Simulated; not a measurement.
Working through a ladder of methods at one geometry of C₃H₆BN, SMILES CN=C1BC1

Computed with the program's Python interface.

Typed at the interpreter:
```pycon
>>> from pathlib import Path
>>> import dft
>>> import numpy as np
>>> system = (
...     dft.Crystal.molecule()
...     .atom('C', [-0.7888, 1.6502, -0.4539])
...     .atom('N', [-1.1451, 0.285, -0.4117])
...     .atom('C', [-0.2955, -0.5627, -0.04])
...     .atom('B', [0.2887, -2.1065, 0.2996])
...     .atom('C', [1.0833, -0.9097, 0.438])
...     .atom('H', [0.0027, 1.8931, -1.1713])
...     .atom('H', [-0.5378, 2.0689, 0.5494])
...     .atom('H', [-1.692, 2.265, -0.8289])
...     .atom('H', [0.025, -3.2633, 0.4097])
...     .atom('H', [1.8699, -0.7887, -0.2951])
...     .atom('H', [1.2549, -0.5884, 1.5248])
... )
>>> calc = system.calculation().basis(gaussian='cc-pVDZ')
>>> print('functional    E (Ha)        dipole (D)   HOMO (eV)  LUMO (eV)')
functional    E (Ha)        dipole (D)   HOMO (eV)  LUMO (eV)
>>> for name in ['cam_b3lyp', 'pbe0', 'blyp', 'lda', 'revpbe', 'r2scan']:
...     summary = calc.functional(name).forces().orbitals().run(threads=1, runs_dir='runs').report
...     lines = Path(summary['orbitals_path']).read_text().splitlines()
...     field_of = lambda key: [line.split('=')[1].strip() for line in lines if line.startswith(key)]
...     orbitals = [(27.211386 * float(e), s, float(n)) for e, s, n in zip(field_of('Ene='), field_of('Spin='), field_of('Occup='))]
...     homo = max(e for e, _, n in orbitals if n > 0.5)
...     lumo = min(e for e, _, n in orbitals if n < 0.5)
...     dipole = 4.803205 * np.linalg.norm(summary['charge_distribution']['dipole_moment_e_ang'])
...     print(f'{name:10s} {summary["free_energy_ev"] / 27.211386246:14.6f} {dipole:9.3f} {homo:11.3f} {lumo:10.3f}')
...
cam_b3lyp     -197.276093     2.478      -6.838     -0.869
pbe0          -197.154884     2.478      -5.539     -2.061
blyp          -197.300706     2.281      -4.141     -2.824
lda           -195.550825     2.425      -4.350     -3.216
revpbe        -197.346839     2.328      -4.249     -2.927
r2scan        -197.275785     2.440      -4.498     -2.754
```

Caveats:
- Total energies depend on the basis set; only differences at equal settings carry meaning.
- The geometry is a force-field or estimated start, not a minimum of this method, and the basis set is short of its limit. A lower total doesn't mark the better method: functionals have no common bound, and MP2 and coupled cluster aren't variational.
- Levels such as HOMO and LUMO are orbital energies: with these approximate functionals they aren't the ionisation energy and electron affinity, and their gap isn't the fundamental gap.
- The whole script took 20 s on 1 thread of Arm Neoverse V2 (shared host), peak memory 0.27 GiB.
